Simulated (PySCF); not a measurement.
# C3H6BFSe: NMR shieldings, spin-spin couplings, relativistic core levels

Aim: compute the NMR shieldings, spin-spin couplings, relativistic core levels of C3H6BFSe (`B[C@@H]1C[C@H](F)[Se]1`).

Programs: PySCF 2.14.0, with routines of our own; each step states its level. All values are computed. Atoms count from 0.

## 1. The system as given

12 atoms, charge 0, multiplicity 1; geometry from: GFN2-xTB.

## 2. Geometry optimisation at PBE0-D3(BJ)/def2-SVP

What the job is given:

```
{"job": {"xc": "PBE0", "basis": "def2-SVP", "d3": "d3bj", "grid": 1, "maxiter": 30, "shake": 0.01, "kind": "geom"}, "charge": 0, "multiplicity": 1}
B      1.585080    -0.172280     0.690920
C      0.527150    -0.819850    -0.266890
C     -0.505710     0.061230    -0.995850
C     -1.248350     0.566290     0.207410
F     -1.060710     1.859940     0.507670
Se    -0.410110    -0.666440     1.528320
H      1.700150     1.014910     0.706110
H      2.358060    -0.839810     1.215410
H      0.606850    -1.835840    -0.594090
H     -0.020200     0.881740    -1.522980
H     -1.132470    -0.498660    -1.663690
H     -2.360050     0.420500     0.178650
```

On the command line:

```console
$ OMP_NUM_THREADS=1 python heavy_run.py task.json out
```

This one command runs all jobs of the session in turn.

Log:

```text
step   0  E = -2643.11454321  max force = 0.033520
step   1  E = -2643.11851947  max force = 0.011824
step   2  E = -2643.11945441  max force = 0.005186
step   3  E = -2643.11973632  max force = 0.002609
step   4  E = -2643.11989494  max force = 0.002285
step   5  E = -2643.12000878  max force = 0.001395
step   6  E = -2643.12006426  max force = 0.001203
step   7  E = -2643.12012033  max force = 0.001355
step   8  E = -2643.12014967  max force = 0.000975
step   9  E = -2643.12016639  max force = 0.000596
step  10  E = -2643.12017168  max force = 0.000225
optimisation converged
```

Wall time 85 s (1 thread of Arm Neoverse V2, shared host); peak memory 0.51 GiB.

The steps of the relaxation:

```tsv
step	energy from step 0 (eV)	largest force component (eV/Å)
0	0.0000	1.7237
1	-0.1082	0.6080
2	-0.1336	0.2667
3	-0.1413	0.1342
4	-0.1456	0.1175
5	-0.1487	0.0717
6	-0.1502	0.0619
7	-0.1518	0.0697
8	-0.1526	0.0501
9	-0.1530	0.0306
10	-0.1532	0.0116
```

Close pairs (by a distance rule), those that changed most:

```tsv
bond	before (Å)	after (Å)	change (Å)
B0–H7	1.148	1.212	+0.064
B0–Se5	2.220	2.192	-0.027
C2–H10	1.073	1.100	+0.026
C1–H8	1.070	1.095	+0.025
C2–C3	1.501	1.525	+0.024
C3–H11	1.122	1.100	-0.021
B0–C1	1.567	1.551	-0.016
C1–C2	1.541	1.526	-0.015
```

The final coordinates are the input of the step that follows.

```tsv
at the end point	value
point group (found at 0.08 Å tolerance)	C1
rotational constants (GHz, main isotopes)	3.394, 2.335, 1.855
dipole moment (D)	3.21
```

## 3. NMR shieldings: PBE0/pcJ-1 Se:dyall-v2z, spin–orbit

What the job is given:

```
{"job": {"kind": "hnmr", "xc": "PBE0", "basis": {"default": "pcJ-1", "Se": "dyall-v2z"}, "rel": "so"}, "charge": 0, "multiplicity": 1}
B      1.696281    -0.011702     0.188136
C      0.502437    -0.787375    -0.426810
C     -0.755808    -0.006305    -0.793137
C     -1.177491     0.511816     0.578295
F     -0.976837     1.832612     0.762314
Se     0.118624    -0.641813     1.573675
H      1.744926     1.193771     0.132362
H      2.662980    -0.662872     0.519821
H      0.590112    -1.823847    -0.769389
H     -0.565517     0.822032    -1.493940
H     -1.547564    -0.642972    -1.214563
H     -2.204331     0.263316     0.885515
```

Level: PBE0/pcJ-1 Se:dyall-v2z GIAO NMR shielding, X2C with spin-orbit coupling, screened-nuclear two-electron part, Gaussian nuclei, gas phase.

Log:

```text
spin-free SCF
coarse grid: 48184 points
cycle   1  E = -2672.0344111195  dE =  6.405e-01  |g| = 5.769e-01  |ddm| = 2.946e+00
cycle   2  E = -2671.9766972787  dE =  5.771e-02  |g| = 8.091e-01  |ddm| = 9.742e-01
cycle   3  E = -2672.0944466087  dE = -1.177e-01  |g| = 8.132e-02  |ddm| = 5.929e-01
cycle   4  E = -2672.0954246206  dE = -9.780e-04  |g| = 3.944e-02  |ddm| = 9.257e-02
cycle   5  E = -2672.0957901448  dE = -3.655e-04  |g| = 8.942e-03  |ddm| = 3.780e-02
cycle   6  E = -2672.0958031014  dE = -1.296e-05  |g| = 3.759e-03  |ddm| = 8.881e-03
cycle   7  E = -2672.0958062895  dE = -3.188e-06  |g| = 7.252e-04  |ddm| = 4.099e-03
final grid: 101744 points
cycle   8  E = -2672.0959084173  dE =  1.347e-07  |g| = 1.376e-03  |ddm| = 2.637e-03
cycle   9  E = -2672.0959075381  dE =  8.791e-07  |g| = 2.314e-03  |ddm| = 3.296e-03
cycle  10  E = -2672.0959088113  dE = -1.273e-06  |g| = 1.289e-04  |ddm| = 2.150e-03
cycle  11  E = -2672.0959088133  dE = -2.065e-09  |g| = 6.776e-05  |ddm| = 1.471e-04
converged SCF energy = -2672.0959088133
two-component SCF
cycle   1  E = -2672.0405742974  dE = -2.672e+03  |FDS-SDF| = 1.945e+01
cycle   2  E = -2672.1601603137  dE = -1.196e-01  |FDS-SDF| = 8.764e-02
cycle   3  E = -2672.1602797867  dE = -1.195e-04  |FDS-SDF| = 3.832e-03
cycle   4  E = -2672.1602901516  dE = -1.036e-05  |FDS-SDF| = 1.965e-03
cycle   5  E = -2672.1602916861  dE = -1.534e-06  |FDS-SDF| = 1.115e-03
cycle   6  E = -2672.1602924854  dE = -7.994e-07  |FDS-SDF| = 2.827e-04
cycle   7  E = -2672.1602925350  dE = -4.956e-08  |FDS-SDF| = 1.751e-04
cycle   8  E = -2672.1602925487  dE = -1.367e-08  |FDS-SDF| = 2.825e-05
converged, E = -2672.1602925487

Field gradients (au) and densities at the nuclei (bohr^-3)
atom        Vxx        Vyy        Vzz        centre      nuclear mean
  0 B     -0.1573    -0.2147     0.3720         70.847         70.846
  1 C     -0.1254    -0.4394     0.5648        125.953        125.951
  2 C      0.0136     0.0787    -0.0922        125.735        125.733
  3 C     -0.0125    -0.3894     0.4019        125.854        125.852
  4 F     -1.3195    -1.6272     2.9467        449.574        449.555
  5 Se     1.0739     3.7632    -4.8370      36604.616      36556.366
  6 H     -0.0964    -0.1053     0.2018          0.452          0.452
  7 H     -0.0924    -0.1066     0.1990          0.451          0.451
  8 H     -0.1361    -0.1569     0.2930          0.471          0.471
  9 H     -0.1344    -0.1418     0.2763          0.470          0.470
 10 H     -0.1363    -0.1443     0.2806          0.475          0.475
 11 H     -0.1261    -0.1434     0.2695          0.480          0.480
without picture change
  5 Se                          -4.9926                     58353.709

Core orbital energies (eV)
atom   shell        mean    spread
  5 Se 1s       -12551.785   0.000
  5 Se 2s        -1628.072   0.000
  5 Se 3s         -222.661   0.000
  5 Se 4s          -20.842   0.000
  5 Se 2p1/2     -1458.818   0.000
  5 Se 2p3/2     -1417.195   0.048
  5 Se 3p1/2      -164.385   0.000
  5 Se 3p3/2      -158.419   0.170
  5 Se 3d3/2       -57.998   0.202
  5 Se 3d5/2       -57.101   0.258

Shielding tensors (ppm)
atom      isotropic    diamagn.    paramagn.     s11        s22        s33       span
  0 B       107.62      189.82      -82.20      87.56     101.66     133.63      46.07
  1 C       126.81      249.06     -122.25      69.08     132.19     179.16     110.08
  2 C       146.07      245.89      -99.81     120.86     152.21     165.15      44.29
  3 C       109.91      241.67     -131.76      61.45      96.83     171.46     110.01
  4 F       347.93      469.47     -121.53     273.08     366.45     404.27     131.18
  5 Se     2087.58     2876.10     -788.51    1233.78    1626.99    3401.98    2168.20
  6 H        27.78       28.00       -0.21      24.12      27.24      31.99       7.88
  7 H        28.65       28.55        0.10      25.16      26.53      34.25       9.08
  8 H        26.98       29.80       -2.82      23.40      24.99      32.55       9.14
  9 H        28.29       28.63       -0.34      23.53      25.07      36.27      12.74
 10 H        28.33       29.58       -1.25      24.65      26.26      34.09       9.44
 11 H        26.22       28.57       -2.35      20.01      27.52      31.13      11.11
```

Wall time 3.2 min (1 thread of Arm Neoverse V2, shared host); peak memory 1.6 GiB.

Key values:

```tsv
quantity	value
energy from spin-orbit coupling	-0.0644 Eh
```

## 4. Spin-spin couplings: PBE0/pcJ-1 Se:dyall-v2z, spin–orbit

The job, as its differences from that of step 3:

```diff
@@ -1,2 +1,2 @@
-{"job": {"kind": "hnmr", "xc": "PBE0", "basis": {"default": "pcJ-1", "Se": "dyall-v2z"}, "rel": "so"}, "charge": 0, "multiplicity": 1}
+{"job": {"kind": "hj", "xc": "PBE0", "basis": {"default": "pcJ-1", "Se": "dyall-v2z"}, "rel": "so", "atoms": [5]}, "charge": 0, "multiplicity": 1}
 B      1.696281    -0.011702     0.188136
```

With the program's defaults for keys left out, this is: PBE0/pcJ-1 Se:dyall-v2z indirect spin-spin coupling, X2C with spin-orbit coupling, screened-nuclear two-electron part, Gaussian nuclei, gas phase.

Log:

```text
spin-free SCF
coarse grid: 48184 points
cycle   1  E = -2672.0344111195  dE =  6.405e-01  |g| = 5.769e-01  |ddm| = 2.946e+00
cycle   2  E = -2671.9766972787  dE =  5.771e-02  |g| = 8.091e-01  |ddm| = 9.742e-01
cycle   3  E = -2672.0944466087  dE = -1.177e-01  |g| = 8.132e-02  |ddm| = 5.929e-01
cycle   4  E = -2672.0954246206  dE = -9.780e-04  |g| = 3.944e-02  |ddm| = 9.257e-02
cycle   5  E = -2672.0957901448  dE = -3.655e-04  |g| = 8.942e-03  |ddm| = 3.780e-02
cycle   6  E = -2672.0958031014  dE = -1.296e-05  |g| = 3.759e-03  |ddm| = 8.881e-03
cycle   7  E = -2672.0958062895  dE = -3.188e-06  |g| = 7.252e-04  |ddm| = 4.099e-03
final grid: 101744 points
cycle   8  E = -2672.0959084173  dE =  1.347e-07  |g| = 1.376e-03  |ddm| = 2.637e-03
cycle   9  E = -2672.0959075381  dE =  8.791e-07  |g| = 2.314e-03  |ddm| = 3.296e-03
cycle  10  E = -2672.0959088113  dE = -1.273e-06  |g| = 1.289e-04  |ddm| = 2.150e-03
cycle  11  E = -2672.0959088133  dE = -2.065e-09  |g| = 6.776e-05  |ddm| = 1.471e-04
converged SCF energy = -2672.0959088133
two-component SCF
cycle   1  E = -2672.0405742974  dE = -2.672e+03  |FDS-SDF| = 1.945e+01
cycle   2  E = -2672.1601603137  dE = -1.196e-01  |FDS-SDF| = 8.764e-02
cycle   3  E = -2672.1602797867  dE = -1.195e-04  |FDS-SDF| = 3.832e-03
cycle   4  E = -2672.1602901516  dE = -1.036e-05  |FDS-SDF| = 1.965e-03
cycle   5  E = -2672.1602916861  dE = -1.534e-06  |FDS-SDF| = 1.115e-03
cycle   6  E = -2672.1602924854  dE = -7.994e-07  |FDS-SDF| = 2.827e-04
cycle   7  E = -2672.1602925350  dE = -4.956e-08  |FDS-SDF| = 1.751e-04
cycle   8  E = -2672.1602925487  dE = -1.367e-08  |FDS-SDF| = 2.825e-05
converged, E = -2672.1602925487

Indirect spin-spin couplings
  i        j     bonds      J/Hz   K/1e19 T2/J   anisotropy/Hz
  5  77Se   0  11B    2      -25.60      -34.66       -16.7
  5  77Se   1  13C    1       17.51       30.26       -54.6
  5  77Se   2  13C    2        7.13       12.32       -10.1
  5  77Se   3  13C    1      -48.91      -84.51       129.4
  5  77Se   4  19F    2      148.59       68.60      -103.4
  5  77Se   6   1H    3       -1.40       -0.61       -19.2
  5  77Se   7   1H    3       28.28       12.29       -20.4
  5  77Se   8   1H    2       12.12        5.26       -38.5
  5  77Se   9   1H    3       -3.30       -1.44        33.9
  5  77Se  10   1H    3       -2.83       -1.23        10.4
  5  77Se  11   1H    2       28.19       12.25       -13.0
```

Wall time 2.7 min (1 thread of Arm Neoverse V2, shared host); peak memory 1.2 GiB.

Key values:

```tsv
quantity	value
energy from spin-orbit coupling	-0.0644 Eh
```

## 5. Relativistic core levels: PBE0/pcJ-1 Se:dyall-v2z, spin–orbit

The job, as its differences from that of step 4:

```diff
@@ -1,2 +1,2 @@
-{"job": {"kind": "hj", "xc": "PBE0", "basis": {"default": "pcJ-1", "Se": "dyall-v2z"}, "rel": "so", "atoms": [5]}, "charge": 0, "multiplicity": 1}
+{"job": {"kind": "hxps", "xc": "PBE0", "basis": {"default": "pcJ-1", "Se": "dyall-v2z"}, "rel": "so", "holes": [[5, "3d"]]}, "charge": 0, "multiplicity": 1}
 B      1.696281    -0.011702     0.188136
```

Method: PBE0/pcJ-1 Se:dyall-v2z core ionisation, delta-SCF with one localised hole, X2C with spin-orbit coupling, screened-nuclear two-electron part, Gaussian nuclei, gas phase.

Log:

```text
spin-free SCF
coarse grid: 48184 points
cycle   1  E = -2672.0344111195  dE =  6.405e-01  |g| = 5.769e-01  |ddm| = 2.946e+00
cycle   2  E = -2671.9766972787  dE =  5.771e-02  |g| = 8.091e-01  |ddm| = 9.742e-01
cycle   3  E = -2672.0944466087  dE = -1.177e-01  |g| = 8.132e-02  |ddm| = 5.929e-01
cycle   4  E = -2672.0954246206  dE = -9.780e-04  |g| = 3.944e-02  |ddm| = 9.257e-02
cycle   5  E = -2672.0957901448  dE = -3.655e-04  |g| = 8.942e-03  |ddm| = 3.780e-02
cycle   6  E = -2672.0958031014  dE = -1.296e-05  |g| = 3.759e-03  |ddm| = 8.881e-03
cycle   7  E = -2672.0958062895  dE = -3.188e-06  |g| = 7.252e-04  |ddm| = 4.099e-03
final grid: 101744 points
cycle   8  E = -2672.0959084173  dE =  1.347e-07  |g| = 1.376e-03  |ddm| = 2.637e-03
cycle   9  E = -2672.0959075381  dE =  8.791e-07  |g| = 2.314e-03  |ddm| = 3.296e-03
cycle  10  E = -2672.0959088113  dE = -1.273e-06  |g| = 1.289e-04  |ddm| = 2.150e-03
cycle  11  E = -2672.0959088133  dE = -2.065e-09  |g| = 6.776e-05  |ddm| = 1.471e-04
converged SCF energy = -2672.0959088133
two-component SCF
cycle   1  E = -2672.0405742974  dE = -2.672e+03  |FDS-SDF| = 1.945e+01
cycle   2  E = -2672.1601603137  dE = -1.196e-01  |FDS-SDF| = 8.764e-02
cycle   3  E = -2672.1602797867  dE = -1.195e-04  |FDS-SDF| = 3.832e-03
cycle   4  E = -2672.1602901516  dE = -1.036e-05  |FDS-SDF| = 1.965e-03
cycle   5  E = -2672.1602916861  dE = -1.534e-06  |FDS-SDF| = 1.115e-03
cycle   6  E = -2672.1602924854  dE = -7.994e-07  |FDS-SDF| = 2.827e-04
cycle   7  E = -2672.1602925350  dE = -4.956e-08  |FDS-SDF| = 1.751e-04
cycle   8  E = -2672.1602925487  dE = -1.367e-08  |FDS-SDF| = 2.825e-05
converged, E = -2672.1602925487

Field gradients (au) and densities at the nuclei (bohr^-3)
atom        Vxx        Vyy        Vzz        centre      nuclear mean
  0 B     -0.1573    -0.2147     0.3720         70.847         70.846
  1 C     -0.1254    -0.4394     0.5648        125.953        125.951
  2 C      0.0136     0.0787    -0.0922        125.735        125.733
  3 C     -0.0125    -0.3894     0.4019        125.854        125.852
  4 F     -1.3195    -1.6272     2.9467        449.574        449.555
  5 Se     1.0739     3.7632    -4.8370      36604.616      36556.366
  6 H     -0.0964    -0.1053     0.2018          0.452          0.452
  7 H     -0.0924    -0.1066     0.1990          0.451          0.451
  8 H     -0.1361    -0.1569     0.2930          0.471          0.471
  9 H     -0.1344    -0.1418     0.2763          0.470          0.470
 10 H     -0.1363    -0.1443     0.2806          0.475          0.475
 11 H     -0.1261    -0.1434     0.2695          0.480          0.480
without picture change
  5 Se                          -4.9926                     58353.709

Core orbital energies (eV)
atom   shell        mean    spread
  5 Se 1s       -12551.785   0.000
  5 Se 2s        -1628.072   0.000
  5 Se 3s         -222.661   0.000
  5 Se 4s          -20.842   0.000
  5 Se 2p1/2     -1458.818   0.000
  5 Se 2p3/2     -1417.195   0.048
  5 Se 3p1/2      -164.385   0.000
  5 Se 3p3/2      -158.419   0.170
  5 Se 3d3/2       -57.998   0.202
  5 Se 3d5/2       -57.101   0.258

hole in 3d5/2 of atom 5
cycle   1  E = -2669.5275402488  dE = -2.670e+03  |FDS-SDF| = 2.091e+00
cycle   2  E = -2669.4909482106  dE =  3.659e-02  |FDS-SDF| = 2.356e+00
cycle   3  E = -2669.8876570011  dE = -3.967e-01  |FDS-SDF| = 1.638e-01
cycle   4  E = -2669.8886418727  dE = -9.849e-04  |FDS-SDF| = 1.248e-01
cycle   5  E = -2669.8917767246  dE = -3.135e-03  |FDS-SDF| = 8.351e-03
cycle   6  E = -2669.8917871903  dE = -1.047e-05  |FDS-SDF| = 4.988e-03
cycle   7  E = -2669.8917931593  dE = -5.969e-06  |FDS-SDF| = 1.420e-03
cycle   8  E = -2669.8917938861  dE = -7.267e-07  |FDS-SDF| = 5.524e-04
cycle   9  E = -2669.8917941419  dE = -2.558e-07  |FDS-SDF| = 2.673e-04
cycle  10  E = -2669.8917942096  dE = -6.762e-08  |FDS-SDF| = 1.617e-04
converged, E = -2669.8917942096

Core binding energies (eV)
atom   line    delta-SCF   -orbital   splitting
  5 Se 3d5/2      61.795      57.10     0.896
```

It took 2.1 min on 1 thread of Arm Neoverse V2, shared host; peak memory 1.4 GiB.

Key values:

```tsv
quantity	value
energy from spin-orbit coupling	-0.0644 Eh
```

## 6. NMR shieldings: PBE0/pcJ-1 Se:dyall-v2z, spin-free

The job, as its differences from that of step 5:

```diff
@@ -1,2 +1,2 @@
-{"job": {"kind": "hxps", "xc": "PBE0", "basis": {"default": "pcJ-1", "Se": "dyall-v2z"}, "rel": "so", "holes": [[5, "3d"]]}, "charge": 0, "multiplicity": 1}
+{"job": {"kind": "hnmr", "xc": "PBE0", "basis": {"default": "pcJ-1", "Se": "dyall-v2z"}, "rel": "sf"}, "charge": 0, "multiplicity": 1}
 B      1.696281    -0.011702     0.188136
```

Method: PBE0/pcJ-1 Se:dyall-v2z GIAO NMR shielding, spin-free X2C, Gaussian nuclei, gas phase.

Log:

```text
spin-free SCF
coarse grid: 48184 points
cycle   1  E = -2672.0344111195  dE =  6.405e-01  |g| = 5.769e-01  |ddm| = 2.946e+00
cycle   2  E = -2671.9766972787  dE =  5.771e-02  |g| = 8.091e-01  |ddm| = 9.742e-01
cycle   3  E = -2672.0944466087  dE = -1.177e-01  |g| = 8.132e-02  |ddm| = 5.929e-01
cycle   4  E = -2672.0954246206  dE = -9.780e-04  |g| = 3.944e-02  |ddm| = 9.257e-02
cycle   5  E = -2672.0957901448  dE = -3.655e-04  |g| = 8.942e-03  |ddm| = 3.780e-02
cycle   6  E = -2672.0958031014  dE = -1.296e-05  |g| = 3.759e-03  |ddm| = 8.881e-03
cycle   7  E = -2672.0958062895  dE = -3.188e-06  |g| = 7.252e-04  |ddm| = 4.099e-03
final grid: 101744 points
cycle   8  E = -2672.0959084173  dE =  1.347e-07  |g| = 1.376e-03  |ddm| = 2.637e-03
cycle   9  E = -2672.0959075381  dE =  8.791e-07  |g| = 2.314e-03  |ddm| = 3.296e-03
cycle  10  E = -2672.0959088113  dE = -1.273e-06  |g| = 1.289e-04  |ddm| = 2.150e-03
cycle  11  E = -2672.0959088133  dE = -2.065e-09  |g| = 6.776e-05  |ddm| = 1.471e-04
converged SCF energy = -2672.0959088133
check of the scalar solution
cycle   1  E = -2672.0959088134  dE = -2.672e+03  |FDS-SDF| = 6.776e-05
cycle   2  E = -2672.0959088135  dE = -1.255e-10  |FDS-SDF| = 6.511e-05
converged, E = -2672.0959088135

Field gradients (au) and densities at the nuclei (bohr^-3)
atom        Vxx        Vyy        Vzz        centre      nuclear mean
  0 B     -0.1572    -0.2147     0.3719         70.847         70.846
  1 C     -0.1256    -0.4396     0.5652        125.953        125.951
  2 C      0.0136     0.0787    -0.0923        125.735        125.733
  3 C     -0.0123    -0.3896     0.4019        125.854        125.852
  4 F     -1.3196    -1.6273     2.9469        449.574        449.555
  5 Se     1.0731     3.7659    -4.8391      36601.861      36553.611
  6 H     -0.0965    -0.1053     0.2018          0.452          0.452
  7 H     -0.0924    -0.1066     0.1990          0.451          0.451
  8 H     -0.1361    -0.1569     0.2930          0.471          0.471
  9 H     -0.1344    -0.1418     0.2762          0.470          0.470
 10 H     -0.1363    -0.1443     0.2806          0.475          0.475
 11 H     -0.1261    -0.1434     0.2695          0.480          0.480
without picture change
  5 Se                          -4.9949                     58354.148

Core orbital energies (eV)
atom   shell        mean    spread
  5 Se 1s       -12551.937   0.000
  5 Se 2s        -1628.104   0.000
  5 Se 3s         -222.670   0.000
  5 Se 4s          -20.845   0.000
  5 Se 2p        -1430.855   0.080
  5 Se 3p         -160.378   0.276
  5 Se 3d          -57.464   0.284

Shielding tensors (ppm)
atom      isotropic    diamagn.    paramagn.     s11        s22        s33       span
  0 B       106.64      190.34      -83.71      86.42     100.83     132.65      46.23
  1 C       123.25      250.02     -126.78      68.68     126.17     174.89     106.21
  2 C       144.53      246.85     -102.32     118.44     151.40     163.75      45.31
  3 C        93.77      242.74     -148.97      44.69      82.95     153.68     108.99
  4 F       342.62      472.59     -129.97     267.93     361.73     398.19     130.25
  5 Se     1816.63     3013.28    -1196.65     998.85    1294.30    3156.73    2157.89
  6 H        27.73       27.97       -0.24      24.36      26.66      32.17       7.81
  7 H        28.68       28.54        0.13      25.33      26.45      34.25       8.92
  8 H        27.00       29.77       -2.77      23.80      24.61      32.60       8.80
  9 H        28.77       28.63        0.13      24.72      25.36      36.22      11.51
 10 H        28.25       29.59       -1.34      24.56      26.26      33.92       9.36
 11 H        25.97       28.56       -2.59      20.28      26.65      30.97      10.68
```

Run time: 62 s. Hardware: 1 thread of Arm Neoverse V2, shared host; peak memory 1.4 GiB.

(Part 1 of 2 ends here.)
